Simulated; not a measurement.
# Li2B3As3: a trial structure relaxed, part 3 of 3

The task: take a trial cell of Li2B3As3 to zero force and stress.

DFT PBE, scalar-relativistic, plane waves, PAW.

### 5 Changed: preconditioner none, accuracy medium

File input.yaml:

```yaml
crystal:
  lattice:
    - [5.9213295189, 0.0, 0.0]
    - [-2.9606647594, 5.1280217875, 0.0]
    - [0.0, 0.0, 4.103627357]
  atoms:
    - { symbol: Li, position: [0.3333333333, 0.6666666667, 0.5] }
    - { symbol: Li, position: [0.6666666667, 0.3333333333, 0.5] }
    - { symbol: B, position: [0.0, 0.336870848, 0.0] }
    - { symbol: B, position: [0.663129152, 0.663129152, 0.0] }
    - { symbol: B, position: [0.336870848, 0.0, 0.0] }
    - { symbol: As, position: [0.671241315, 0.0, 0.0] }
    - { symbol: As, position: [0.328758685, 0.328758685, 0.0] }
    - { symbol: As, position: [0.0, 0.671241315, 0.0] }
basis:
  ecutwfc: 420
kpoints:
  mp_grid: { grid: [6, 6, 14] }
hamiltonian:
  xc: pbe
scf:
  occupations: { method: gaussian, width: 0.1 }
  mixing: { preconditioner: none }
output:
  forces: true
  eigenvalues: true
  stress: true
accuracy: medium
```

The run is started by

```
$ dft run input.yaml --threads 1 --pin off --max-ram 2048MiB --backend cpu --events-out ev --progress --plain --runs-dir out
```

The log of the run, shortened:

```text
Warning: RAYON_NUM_THREADS=1 ignored (pool sized by the plan → 1); use --threads N
[...]
Pseudopotentials: kind: paw
Pseudopotential: Li, paw, valence charge 3, recommended cutoff 420 eV (normal), Li.paw
Pseudopotential: B, paw, valence charge 3, recommended cutoff 420 eV (normal), B.paw
Pseudopotential: As, paw, valence charge 15, recommended cutoff 420 eV (normal), As.paw
Functional definition: PBE
[...]
Crystal: 8 atoms, lattice volume = 124.605 Å³
[...]
  atom   5  B      0.00015886    -0.00000000     0.00000000
  atom   6  As    -0.00066677     0.00000000     0.00000000
  atom   7  As     0.00033339     0.00057744     0.00000000
  atom   8  As     0.00033339    -0.00057744     0.00000000
[...]
--- Stress (GPa, compression-positive) ---
       -0.002806      -0.000000       0.000000
        0.000000      -0.002806       0.000000
        0.000000       0.000000       0.031939
  P = ⅓ Tr σ = 0.0088 GPa (0.088 kbar)
--- Band table (eV; the first three rows and the last of 56) ---
[...]
```

Wall time 13 s (1 thread of Intel Xeon 6975P-C (Granite Rapids), shared host); peak memory 0.52 GiB.

```tsv
run	ending	energy change	pressure (GPa)	gap (eV)	force (eV/Å)	cycles	time
step 4	converged	0	0.0	0.00	0.00	-	4.5 min
variant	converged	0.0 meV/atom	0.0	0.00	0.00	7	13 s
```

The changed input (mixing and accuracy level) leaves the energy the same to the digits printed.

### 6 Second relaxation, mesh chosen anew

File input.yaml:

```yaml
crystal:
  lattice:
    - [5.9213295189, 0.0, 0.0]
    - [-2.9606647594, 5.1280217875, 0.0]
    - [0.0, 0.0, 4.103627357]
  atoms:
    - { symbol: Li, position: [0.3333333333, 0.6666666667, 0.5] }
    - { symbol: Li, position: [0.6666666667, 0.3333333333, 0.5] }
    - { symbol: B, position: [0.0, 0.336870848, 0.0] }
    - { symbol: B, position: [0.663129152, 0.663129152, 0.0] }
    - { symbol: B, position: [0.336870848, 0.0, 0.0] }
    - { symbol: As, position: [0.671241315, 0.0, 0.0] }
    - { symbol: As, position: [0.328758685, 0.328758685, 0.0] }
    - { symbol: As, position: [0.0, 0.671241315, 0.0] }
basis:
  ecutwfc: 420
kpoints:
  mp_grid: { grid: [6, 6, 10] }
hamiltonian:
  xc: pbe
scf:
  occupations: { method: gaussian, width: 0.1 }
output:
  forces: true
  stress: true
  eigenvalues: true
relax:
  adjacent_minimum: "off"
  f_tol: 0.01
  max_steps: 80
  cell: { stress_tol: 0.05 }
```

The run is started by

```
$ dft run input.yaml --threads 1 --pin off --max-ram 2048MiB --backend cpu --events-out ev --progress --plain --runs-dir out
```

The log of the run:

```text
Warning: RAYON_NUM_THREADS=1 ignored (pool sized by the plan → 1); use --threads N
[... 10 set-up lines as earlier in the session ...]
Crystal: 8 atoms, lattice volume = 124.605 Å³
Basis set: ecut = 420 eV, 2401 PW (Γ), exchange–correlation on 80×80×60 points (8 copies of the dense FFT grid, shifted against one another)
Bands: 38, of which v1, the nominal top of the filled ones, is band 30 counted from 1 (29 counted from 0)
[... 1 set-up line as earlier in the session ...]
Space group: P-62m (ITA 189), of the structure as read, at distance tolerance 5.0e-5 Å
k-points: 42 of 360 (time reversal used)
[... 10 set-up lines as earlier in the session ...]
SCF iter   1: F=—  HF=-15444.451900 eV  |F-HF|=—  |Δ(HF+E_count)|=         —  Δρ=7.36e-3  dr2=1.00e-1  ethr=1.77e-3  ⟨swp⟩=7.3  Hψ=7022  notcnv=0  defer=9
preconditioner: auto → LDOS  [metal: Δε(μ)=0.059 eV  Ē_g=9.824 eV  σ=0.100 eV  W_gap=0.31  n_scr=26 (ndim 8)  ℏωp=17.0 eV  f_vac=0.037  D(μ)=1.96/eV (n_scr^D=8)  β→1.0]
SCF iter   2: F=—  HF=-15444.416227 eV  |F-HF|=—  |Δ(HF+E_count)|=   3.57e-2  Δρ=2.32e-3  dr2=8.14e-3  ethr=1.67e-4  ⟨swp⟩=2.0  Hψ=2723  notcnv=0  defer=91
SCF iter   3: F=—  HF=-15444.415220 eV  |F-HF|=—  |Δ(HF+E_count)|=   1.01e-3  Δρ=6.39e-4  dr2=9.69e-4  ethr=1.36e-5  ⟨swp⟩=2.0  Hψ=2666  notcnv=0  defer=91
SCF iter   4: F=—  HF=-15444.414871 eV  |F-HF|=—  |Δ(HF+E_count)|=   3.49e-4  Δρ=2.39e-4  dr2=9.89e-5  ethr=1.61e-6  ⟨swp⟩=2.0  Hψ=2685  notcnv=0  defer=91
SCF iter   5: F=—  HF=-15444.414841 eV  |F-HF|=—  |Δ(HF+E_count)|=   3.04e-5  Δρ=6.85e-5  dr2=8.68e-6  ethr=1.65e-7  ⟨swp⟩=2.0  Hψ=2691  notcnv=0  defer=91
SCF iter   6: F=—  HF=-15444.414839 eV  |F-HF|=—  |Δ(HF+E_count)|=   1.54e-6  Δρ=1.07e-5  dr2=1.45e-7  ethr=1.45e-8  ⟨swp⟩=2.0  Hψ=2689  notcnv=0  defer=91
SCF iter   7: F=-15444.414839 eV  HF=-15444.414839 eV  |F-HF|=5.84e-9  |Δ(HF+E_count)|=   3.64e-9  Δρ=2.55e-6  dr2=1.25e-8  ethr=1.67e-10  ⟨swp⟩=9.8  Hψ=7211  notcnv=0
SCF 1 converged in 7 iterations: F = -15444.414839 eV  dr2 = 1.25e-8
relax step   1: F+E_penalty+E_count = -15444.41483907 eV  Δ(F+E_penalty+E_count) = +0.000e0 eV  max|allowed force component| = 2.944e-3 eV/Å  Δτ_max = 0.0000 Å  P = +0.015 GPa  Ω = 124.605 Å³  (7 SCF iters, dr2 threshold 1.00e-7 eV, accepted)
Crystal: 8 atoms, lattice volume = 124.772 Å³
[... 2 set-up lines as earlier in the session ...]
iter 1 solved again at ethr=2.09e-8 eV; its pass at ethr=3.10e-3 eV (dr2=1.25e-5 eV) is discarded
SCF iter   1: F=—  HF=-15444.414796 eV  |F-HF|=—  |Δ(HF+E_count)|=         —  Δρ=6.64e-5  dr2=1.27e-5  ethr=2.09e-8  ⟨swp⟩=2.9  Hψ=7319  notcnv=0
preconditioner: auto → LDOS  [metal: Δε(μ)=0.075 eV  Ē_g=9.874 eV  σ=0.100 eV  W_gap=0.39  n_scr=26 (ndim 8)  ℏωp=17.0 eV  f_vac=0.033  D(μ)=2.03/eV (n_scr^D=8)  β→1.0]
SCF iter   2: F=—  HF=-15444.414799 eV  |F-HF|=—  |Δ(HF+E_count)|=   2.18e-6  Δρ=4.02e-5  dr2=4.44e-6  ethr=2.09e-8  ⟨swp⟩=2.0  Hψ=2126  notcnv=0
SCF iter   3: F=—  HF=-15444.414797 eV  |F-HF|=—  |Δ(HF+E_count)|=   1.34e-6  Δρ=1.13e-5  dr2=4.61e-7  ethr=7.39e-9  ⟨swp⟩=3.0  Hψ=2841  notcnv=0
SCF iter   4: F=—  HF=-15444.414797 eV  |F-HF|=—  |Δ(HF+E_count)|=   1.10e-7  Δρ=2.38e-6  dr2=1.97e-8  ethr=7.68e-10  ⟨swp⟩=2.0  Hψ=1990  notcnv=0
SCF iter   5: F=-15444.414797 eV  HF=-15444.414797 eV  |F-HF|=7.28e-12  |Δ(HF+E_count)|=   1.25e-9  Δρ=3.64e-7  dr2=3.17e-10  ethr=1.89e-11  ⟨swp⟩=5.3  Hψ=5847  notcnv=0
SCF 2 converged in 5 iterations: F = -15444.414797 eV  dr2 = 3.17e-10
relax step   2: F+E_penalty+E_count = -15444.41479718 eV  Δ(F+E_penalty+E_count) = +4.189e-5 eV  max|allowed force component| = 1.693e-3 eV/Å  Δτ_max = 0.0001 Å  P = -0.002 GPa  Ω = 124.772 Å³  energy of the carried Pulay correction = -7.461e-5 eV  (5 SCF iters, dr2 threshold 1.14e-8 eV, accepted)
Initial wavefunctions: pseudopotential atomic-orbital guess (no wavefunctions were taken with the density)
iter 1 solved again at ethr=4.96e-8 eV; its pass at ethr=3.10e-3 eV (dr2=2.98e-5 eV) is discarded
SCF iter   1: F=—  HF=-15444.414867 eV  |F-HF|=—  |Δ(HF+E_count)|=         —  Δρ=2.58e-6  dr2=1.32e-9  ethr=4.96e-8  ⟨swp⟩=3.3  Hψ=10609  notcnv=0
eigensolver tolerance schedule: the retry pair's looser diagonalisation over-reported the residual by 22594.11 of it (diagonalisation noise at 0.57 of the residual, at the tolerance the schedule requests for it); recorded, not acted on — ethr = c·dr2/N_el stays at c = 1.0e-1
SCF iter   2: F=—  HF=-15444.414870 eV  |F-HF|=—  |Δ(HF+E_count)|=   3.42e-6  Δρ=7.23e-7  dr2=3.77e-10  ethr=2.20e-12  ⟨swp⟩=3.4  Hψ=4056  notcnv=0
SCF iter   3: F=-15444.414870 eV  HF=-15444.414870 eV  |F-HF|=9.09e-11  |Δ(HF+E_count)|=  3.27e-11  Δρ=3.28e-7  dr2=6.68e-11  ethr=1.00e-12  ⟨swp⟩=5.6  Hψ=8075  notcnv=0
SCF 3 converged in 3 iterations: F = -15444.414870 eV  dr2 = 6.68e-11
relax step   3: F+E_penalty+E_count = -15444.41486994 eV  Δ(F+E_penalty+E_count) = -7.276e-5 eV  max|allowed force component| = 1.691e-3 eV/Å  Δτ_max = 0.0000 Å  P = -0.001 GPa  Ω = 124.772 Å³  stress off target by 8.02e-3 GPa  SCF on the basis re-selected at this cell (its energy is not comparable with the rows above)  (3 SCF iters)
basis re-selected at this cell: Δ(F+E_penalty+E_count) = -7.276e-5 eV, ΔP = +0.001 GPa vs the last step (what re-selecting the basis moved, of the pressure what is left beyond the Pulay correction that the steps carried, after the strain that the cell walked since its last selection, with what the two solves' SCF thresholds leave and, on support functions, any second-order correction that the steps lacked; it is no measure of the basis error at this ecutwfc). This SCF's stress stands 8.02e-3 GPa from its target on what of the cell is left free (relax.cell.stress_tol is 5.00e-2 GPa) and its largest allowed force component is 1.69e-3 eV/Å (relax.f_tol is 1.00e-2 eV/Å): within both
SCF converged after 3 iterations
Free energy (F): -15444.414870 eV
Harris-Foulkes:  -15444.414870 eV  (|F-HF|=9.09e-11)
Internal energy: -15444.404737 eV  (E = F + TS)
E sigma→0 (E₀):  -15444.409804 eV
Entropy (-TS):   -0.010133 eV (-1.267 meV/atom)
Fermi energy:    8.366367 eV
--- Per-component energies (eV) ---
  E_band       = -988.982669
  E_kinetic    = 497.023878
  E_local      = -6626.882924  (includes V_loc(G=0)·N_el)
  E_nonlocal   = -2040.065191
  E_hartree    = 3452.142204
  E_xc         = -353.264550
  E_vxc        = -377.358471  (∫ρ·V_xc dr)
  E_paw        = -5788.690067  (= ΣΔE_a)
  E_vpaw       = 654.015096  (= ΣTr[D̂ρ^β])
  E_aug_tail   = 0.000058  (compensation charges beyond the density's cutoff)
  E_ewald      = -4584.668145
  E_smearing   = -0.010133  (= −TS)
  E_closure    = 0.000000  (closes the sum)
  Σ components = -15444.414870   (vs F -15444.414870, Δ=0.00e0)
--- Forces (eV/Å), atoms counted from 1 ---
  atom   1  Li    -0.00000000     0.00000000     0.00000000
  atom   2  Li    -0.00000000     0.00000000     0.00000000
  atom   3  B     -0.00005653     0.00009791     0.00000000
  atom   4  B     -0.00005653    -0.00009791     0.00000000
  atom   5  B      0.00011305    -0.00000000     0.00000000
  atom   6  As    -0.00169145     0.00000000     0.00000000
  atom   7  As     0.00084573     0.00146484     0.00000000
  atom   8  As     0.00084573    -0.00146484     0.00000000
  max |Σ_I F_I| component: 3.90e-18 eV/Å
--- Stress (GPa, compression-positive) ---
        0.002317       0.000000       0.000000
        0.000000       0.002317       0.000000
        0.000000       0.000000      -0.008023
  P = ⅓ Tr σ = -0.0011 GPa (-0.011 kbar)
--- Band table (eV; the first three rows and the last of 42) ---
  k-point 0: bands = ["-39.3887", "-39.3863", "-28.6823", "-28.6823", "-28.6746", "-28.6746", "-28.6726", "-28.6710", "-28.6425", "-28.6359", "-28.6359", "-28.6278", "-28.6271", "-28.6271", "-28.6211", "-28.6200", "-28.6200", "-7.1258", "-4.3113", "-4.3113", "-1.2162", "-1.2162", "0.5005", "0.7682", "3.2733", "5.2113", "5.2113", "7.1822", "7.1822", "8.0118", "8.0118", "9.2824", "9.9990", "10.8558", "10.8558", "11.6869", "11.6869", "12.0521"]
  k-point 1: bands = ["-39.3887", "-39.3862", "-28.6823", "-28.6823", "-28.6746", "-28.6746", "-28.6726", "-28.6710", "-28.6424", "-28.6359", "-28.6359", "-28.6279", "-28.6271", "-28.6271", "-28.6211", "-28.6200", "-28.6200", "-7.1093", "-4.2930", "-4.2930", "-1.1945", "-1.1945", "0.5032", "0.7787", "3.0561", "5.2194", "5.2194", "6.8779", "6.8779", "7.7860", "7.7860", "9.6906", "10.0360", "10.9090", "10.9090", "11.9243", "12.0955", "12.0955"]
  k-point 2: bands = ["-39.3886", "-39.3862", "-28.6823", "-28.6823", "-28.6746", "-28.6746", "-28.6726", "-28.6710", "-28.6422", "-28.6357", "-28.6357", "-28.6279", "-28.6272", "-28.6272", "-28.6211", "-28.6200", "-28.6200", "-7.0654", "-4.2441", "-4.2441", "-1.1363", "-1.1363", "0.5100", "0.8067", "2.5675", "5.2407", "5.2407", "6.2405", "6.2405", "7.2879", "7.2879", "10.0889", "10.7943", "11.0232", "11.0232", "11.6350", "12.7393", "12.8777"]
  k-point 41: bands = ["-39.3873", "-39.3873", "-28.6813", "-28.6803", "-28.6803", "-28.6727", "-28.6727", "-28.6711", "-28.6371", "-28.6370", "-28.6370", "-28.6285", "-28.6268", "-28.6268", "-28.6212", "-28.6212", "-28.6195", "-5.5555", "-5.5555", "-5.4632", "0.2335", "0.2335", "0.3638", "3.0632", "3.0632", "3.1657", "3.5390", "3.6507", "3.6507", "8.6312", "8.7998", "8.7998", "9.0046", "9.0046", "9.5560", "14.2152", "14.6738", "14.6738"]
--- Relaxed structure (2 steps of the walk, 2 accepted, 1 SCFs on fresh bases) ---
  F+E_penalty+E_count = -15444.41486994 eV   max|allowed force component| = 1.691e-3 eV/Å   (the final SCF, on the basis selected at the relaxed cell)
  cell:  # Å, volume = 124.7725 Å³
    - [5.921122720011972, -2.8866399827812344e-11, 0.0]
    - [-2.960561359980987, 5.127842694470014, 0.0]
    - [0.0, 0.0, 4.109415206304309]
  atoms:
    - { symbol: Li, position: [0.3333333333333333, 0.6666666666666666, 0.5] }
    - { symbol: Li, position: [0.6666666666666666, 0.3333333333333333, 0.5] }
    - { symbol: B, position: [0.0, 0.3368650297064136, 0.0] }
    - { symbol: B, position: [0.6631349702935865, 0.6631349702935864, 0.0] }
    - { symbol: B, position: [0.33686502970641363, 1.043043248480257e-22, 0.0] }
    - { symbol: As, position: [0.6712199145563411, 1.774803245937751e-22, 0.0] }
    - { symbol: As, position: [0.3287800854436588, 0.3287800854436588, 0.0] }
    - { symbol: As, position: [0.0, 0.6712199145563411, 0.0] }
```

It took 30 s on 1 thread of Intel Xeon 6975P-C (Granite Rapids), shared host; peak memory 0.51 GiB.

Step by step:

```
step  energy from step 1 (eV/cell)  largest force component (eV/Å)  pressure (GPa)  volume (Å³)
   1                        0.0000                          0.0029            0.02       124.61
   2                        0.0000                          0.0017            0.00       124.77
   3                        0.0000                          0.0017            0.00       124.77
```

Step 1 is the start. Step 3 repeats the geometry before it on a plane-wave basis chosen anew for that cell, so its energy need not be comparable with the rows above.

|  | before | after | change |
| --- | --- | --- | --- |
| a (Å) | 5.921 | 5.921 | 0.0 % |
| b (Å) | 5.921 | 5.921 | 0.0 % |
| c (Å) | 4.104 | 4.109 | +0.1 % |
| volume (Å³/atom) | 15.58 | 15.60 | +0.1 % |
| shortest distance (Å) | 1.971 | 1.971 | 0.0 % |
| space group (0.01 Å) | P-62m | P-62m | same |

Forces and stress were held to the start's 12 operations: a distortion of lower symmetry was not tested.

### 7 Changed: occupations.method cold, occupations.width 0.15, dr2_threshold 1.0e-06

File input.yaml:

```yaml
crystal:
  lattice:
    - [5.92112272, 0.0, 0.0]
    - [-2.96056136, 5.1278426945, 0.0]
    - [0.0, 0.0, 4.1094152063]
  atoms:
    - { symbol: Li, position: [0.3333333333, 0.6666666667, 0.5] }
    - { symbol: Li, position: [0.6666666667, 0.3333333333, 0.5] }
    - { symbol: B, position: [0.0, 0.3368650297, 0.0] }
    - { symbol: B, position: [0.6631349703, 0.6631349703, 0.0] }
    - { symbol: B, position: [0.3368650297, 0.0, 0.0] }
    - { symbol: As, position: [0.6712199146, 0.0, 0.0] }
    - { symbol: As, position: [0.3287800854, 0.3287800854, 0.0] }
    - { symbol: As, position: [0.0, 0.6712199146, 0.0] }
basis:
  ecutwfc: 420
kpoints:
  mp_grid: { grid: [6, 6, 10] }
hamiltonian:
  xc: pbe
scf:
  occupations: { method: cold, width: 0.15 }
  convergence: { dr2_threshold: 1.0e-06 }
output:
  forces: true
  eigenvalues: true
  stress: true
```

The run is started by

```
$ dft run input.yaml --threads 1 --pin off --max-ram 2048MiB --backend cpu --events-out ev --progress --plain --runs-dir out
```

The log of the run, shortened:

```text
Warning: scf.convergence.dr2_threshold = 1e-6 eV is looser than this run's default, which is 1e-7 eV or tighter. The error in the forces grows as the threshold's square root, so leave the key out unless less accurate forces are enough
Warning: output.stress: scf.convergence.dr2_threshold = 1e-6 eV is looser than the 8e-10 eV advised for a printed stress (1e-10 eV for each atom of the cell: 8). What an SCF threshold leaves in a stress goes as its square root, and in the free energy as the threshold itself, and one [...]
Warning: RAYON_NUM_THREADS=1 ignored (pool sized by the plan → 1); use --threads N
[...]
[... 1 set-up line as earlier in the session ...]
[...]
Fermi energy:    8.378349 eV
[...]
--- Forces (eV/Å), atoms counted from 1 ---
  atom   1  Li    -0.00000000    -0.00000000    -0.00000000
  atom   2  Li    -0.00000000     0.00000000    -0.00000000
  atom   3  B     -0.00026193     0.00045368    -0.00000000
  atom   4  B     -0.00026193    -0.00045368    -0.00000000
  atom   5  B      0.00052387     0.00000000    -0.00000000
  atom   6  As    -0.00208006    -0.00000000    -0.00000000
  atom   7  As     0.00104003     0.00180138    -0.00000000
  atom   8  As     0.00104003    -0.00180138    -0.00000000
[...]
--- Stress (GPa, compression-positive) ---
        0.007242      -0.000000       0.000000
       -0.000000       0.007242       0.000000
        0.000000       0.000000      -0.021738
  P = ⅓ Tr σ = -0.0024 GPa (-0.024 kbar)
--- Band table (eV; the first three rows and the last of 42) ---
[...]
```

Wall time 11 s (1 thread of Intel Xeon 6975P-C (Granite Rapids), shared host); peak memory 0.49 GiB.

```tsv
run	ending	energy change	pressure (GPa)	gap (eV)	force (eV/Å)	cycles	time
step 6	converged	0	0.0	0.00	0.00	-	30 s
variant	converged	+0.1 meV/atom (σ→0)	0.0	0.00	0.00	6	11 s
```

Changing the smearing and convergence setting leaves the energy as it was (+0.1 meV/atom).

### 8 Summary of results

The summary covers parts 1 to 3. Changes of volume or cell count from the first structure of part 1.

```
                              quantity                                                                       value
symmetry at the end (tolerance 0.05 Å)                                                 space group P-62m (No. 189)
                     conventional cell  a = 5.921 Å, b = 5.921 Å, c = 4.109 Å, α = 90.00°, β = 90.00°, γ = 120.00°
                                volume                                                               15.60 Å³/atom
              energy over the elements                                                               +0.14 eV/atom
                       gap on the mesh                                                                none (metal)
```

The space group P-62m (No. 189) is kept, and the volume per atom grows by 67.8 % from the first guess. With a positive formation energy it can't be a ground state. No finished test with a distortion of lower symmetry is shown, so the end may be a saddle point.
